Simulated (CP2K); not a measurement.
# PM3 run of CH8ClNSi2 (SMILES C[Si](N)([SiH3])Cl)

What is the energy change on altering one bond length of CH8ClNSi2 at PM3? 

The calculation is run with CP2K 2026.2.

1 further run of the same task is left out (set aside as unsound or not needed).

### Step 1. The molecule

CH8ClNSi2: 13 atoms, total charge 0, spin state singlet. As SMILES, `C[Si](N)([SiH3])Cl`. The shape comes from a force field and isn't a relaxed structure. This is one conformer, not always the lowest.

Bond lengths: C1–Si2 1.783 Å, Si2–N3 1.716 Å, Si2–Si4 2.360 Å, Si2–Cl5 2.063 Å, C1–H6 1.129 Å, C1–H7 1.085 Å, C1–H8 1.147 Å, N3–H9 1.045 Å, N3–H10 0.973 Å, Si4–H11 1.478 Å, Si4–H12 1.539 Å, Si4–H13 1.374 Å. Some angles: C1–Si2–N3 108.9°, C1–Si2–Si4 109.9°, C1–Si2–Cl5 109.1°, N3–Si2–Si4 114.8°, N3–Si2–Cl5 105.3°, Si4–Si2–Cl5 108.5°, Si2–C1–H6 114.2°, Si2–C1–H7 114.5°, Si2–C1–H8 112.3°, Si2–N3–H9 105.3°.

### Step 2. A single-point energy at PM3

mol.inp reads:

```
&GLOBAL
 PROJECT_NAME mol
 RUN_TYPE ENERGY
 PRINT_LEVEL MEDIUM
&END

&FORCE_EVAL
 METHOD QUICKSTEP
 &DFT
  &QS
   METHOD PM3
   EPS_DEFAULT 1.0E-10
   &SE
    &COULOMB
     CUTOFF [angstrom] 50
     RC_RANGE [angstrom] 0
    &END
    &EXCHANGE
     CUTOFF [angstrom] 50
     RC_RANGE [angstrom] 0
    &END
   &END
  &END
  &POISSON
   PERIODIC NONE
   POISSON_SOLVER ANALYTIC
  &END
  ! SCF settings
  &SCF
   SCF_GUESS ATOMIC
   EPS_SCF 1.0E-07
   MAX_SCF 100
   ADDED_MOS 2
   &DIAGONALIZATION
    ALGORITHM STANDARD
   &END
   &MIXING
    METHOD DIRECT_P_MIXING
    ALPHA 0.4
   &END
  &END
  &PRINT
   &MOMENTS
    PERIODIC F
    REFERENCE COM
    MAX_MOMENT 1
   &END
   &MO ON
    ENERGIES T
    OCCUPATION_NUMBERS T
    NDIGITS 6
    &EACH
     QS_SCF 0
    &END
    ADD_LAST NUMERIC
   &END
   &HIRSHFELD OFF
   &END
  &END
 &END
 &SUBSYS
  ! box in angstrom
  &CELL
   ABC 20.4 20 20.7
   PERIODIC NONE
  &END
  &COORD
   C     -1.394000     0.825200    -0.495600
   Si     0.171800    -0.026400    -0.447300
   N     -0.031400    -1.601600    -1.096700
   Si     1.052100     0.037900     1.741600
   Cl     1.495900     0.920100    -1.715000
   H     -1.842100     0.913200    -1.527800
   H     -2.164800     0.386400     0.130000
   H     -1.302900     1.922700    -0.173400
   H      0.922400    -2.027700    -1.092000
   H     -0.309200    -1.533200    -2.026600
   H      1.160400     1.433700     2.214800
   H      0.031100    -0.621200     2.685200
   H      2.231100    -0.663700     1.817600
  &END
  &TOPOLOGY
   &CENTER_COORDINATES
   &END
  &END
 &END
&END
```

Run with:

```bash
$ OMP_NUM_THREADS=1 cp2k.psmp -i mol.inp > mol.out 2>&1
```

Standard output, shortened:

```text
CP2K| version string:                                       CP2K version 2026.2
[...]
 GLOBAL| Method name                                                        CP2K
[...]
 GLOBAL| Run type                                                         ENERGY
[...]
                             - Atoms:                                         13
[...]
                             - Spherical basis functions:                     28
[...]
 Number of electrons:                                                         32
[...]
     1 P_Mix/Diag. 0.40E+00    0.0     0.85183406       -25.3343765138 -2.53E+01
[...]
    23 DIIS/Diag.  0.62E-07    0.0     0.00000004       -31.8823386436 -1.49E-13
  *** SCF run converged in    23 steps ***
  Core-core repulsion energy [eV]:                           2040.72086898544103
  Core Hamiltonian energy [eV]:                             -1289.93539629714110
  Two-electron integral energy [eV]:                        -3236.69605552954954
  Electronic energy [eV]:                                   -2908.28342406191587
  Total energy [eV]:                                         -867.56255507647461
  Atomic reference energy [eV]:                               865.24471717224878
  Heat of formation [kcal/mol]:                               -53.45061609187042
[...]
 SE_DIPOLE| Moment [Debye]          1.44555993       0.78337450      -0.76927540
 SE_DIPOLE| Derivative [a.u.]       0.00000000       0.00000000       0.00000000
 ENERGY| Total FORCE_EVAL ( QS ) energy [hartree]            -31.882338643627804
[...]
```

Wall time 1.1 s (1 thread of Intel Xeon 6975P-C (Granite Rapids), shared host); peak memory 0.19 GiB.

### Step 3. The distorted shape

calc.inp reads:

```
&GLOBAL
    PROJECT_NAME calc
    RUN_TYPE ENERGY
    PRINT_LEVEL MEDIUM
&END

&FORCE_EVAL
    METHOD Quickstep
    &DFT
        &QS
            METHOD PM3
            EPS_DEFAULT 1.0E-10
            &SE
                &COULOMB
                    CUTOFF [angstrom] 50
                    RC_RANGE [angstrom] 0
                &END
                &EXCHANGE
                    CUTOFF [angstrom] 50
                    RC_RANGE [angstrom] 0
                &END
            &END
        &END
        &POISSON
            PERIODIC NONE
            POISSON_SOLVER ANALYTIC
        &END
        &SCF
            SCF_GUESS ATOMIC
            EPS_SCF 1.0E-07
            MAX_SCF 100
            ADDED_MOS 2
            &DIAGONALIZATION
                ALGORITHM STANDARD
            &END
            &MIXING
                METHOD DIRECT_P_MIXING
                ALPHA 0.4
            &END
        &END
        &PRINT
            &MOMENTS
                PERIODIC F
                REFERENCE COM
                MAX_MOMENT 1
            &END
            &MO ON
                ENERGIES T
                OCCUPATION_NUMBERS T
                NDIGITS 6
                &EACH
                    QS_SCF 0
                &END
                ADD_LAST NUMERIC
            &END
            &HIRSHFELD OFF
            &END
        &END
    &END
    &SUBSYS
        &CELL
            ABC 20.4 20 20.6
            PERIODIC NONE
        &END
        &COORD
            C     -1.496116     0.759280    -0.401225
            Si     0.069684    -0.092320    -0.352925
            N     -0.133516    -1.667520    -1.002325
            Si     0.949984    -0.028020     1.835975
            Cl     1.393784     0.854180    -1.620625
            H     -1.944216     0.847280    -1.433425
            H     -2.266916     0.320480     0.224375
            H     -1.405016     1.856780    -0.079025
            H      0.820284    -2.093620    -0.997625
            H     -0.411316    -1.599120    -1.932225
            H      1.058284     1.367780     2.309175
            H      0.031100    -0.621200     2.685200
            H      2.128984    -0.729620     1.911975
        &END
        &TOPOLOGY
            &CENTER_COORDINATES
            &END
        &END
    &END
&END
```

Run with:

```bash
$ OMP_NUM_THREADS=1 cp2k.psmp -i calc.inp > calc.out 2>&1
```

Standard output, shortened:

```text
CP2K| version string:                                       CP2K version 2026.2
[...]
 GLOBAL| Method name                                                        CP2K
[...]
 GLOBAL| Run type                                                         ENERGY
[...]
                             - Atoms:                                         13
[...]
                             - Spherical basis functions:                     28
[...]
 Number of electrons:                                                         32
[...]
     1 P_Mix/Diag. 0.40E+00    0.0     0.85183499       -25.3096740632 -2.53E+01
[...]
    23 DIIS/Diag.  0.61E-07    0.0     0.00000004       -31.8802445824 -1.35E-13
  *** SCF run converged in    23 steps ***
  Core-core repulsion energy [eV]:                           2044.55032070039715
  Core Hamiltonian energy [eV]:                             -1290.11591950118373
  Two-electron integral energy [eV]:                        -3243.87994794350288
  Electronic energy [eV]:                                   -2912.05589347293517
  Total energy [eV]:                                         -867.50557277253802
  Atomic reference energy [eV]:                               865.24471717224878
  Heat of formation [kcal/mol]:                               -52.13657284225761
[...]
 SE_DIPOLE| Moment [Debye]          1.45161002       0.78911122      -0.78008241
 SE_DIPOLE| Derivative [a.u.]       0.00000000       0.00000000       0.00000000
 ENERGY| Total FORCE_EVAL ( QS ) energy [hartree]            -31.880244582398248
[...]
```

Wall time 1.1 s (1 thread of Intel Xeon 6975P-C (Granite Rapids), shared host); peak memory 0.19 GiB.

### Step 4. Outcome

At PM3:

| quantity | value |
| --- | --- |
| first shape: total energy | -31.88234 Eh |
| first shape: dipole moment | 1.82 D |
| first shape: HOMO energy | -9.27 eV |
| first shape: LUMO energy | -1.45 eV |
| first shape: HOMO–LUMO gap | 7.82 eV |
| first shape: heat of formation | -53.5 kcal/mol |
| distorted shape: total energy | -31.88024 Eh |
| distorted shape: dipole moment | 1.83 D |
| distorted shape: HOMO energy | -9.25 eV |
| distorted shape: LUMO energy | -1.41 eV |
| distorted shape: HOMO–LUMO gap | 7.84 eV |
| distorted shape: heat of formation | -52.1 kcal/mol |
| energy change with the Si4–H12 bond shortened from 1.539 to 1.385 Å | 0.057 eV |

In words: With the Si4–H12 bond shortened from 1.539 to 1.385 Å the energy rises by 0.06 eV (1.3 kcal/mol). The first shape isn't relaxed at this level, so the change isn't measured from a minimum.
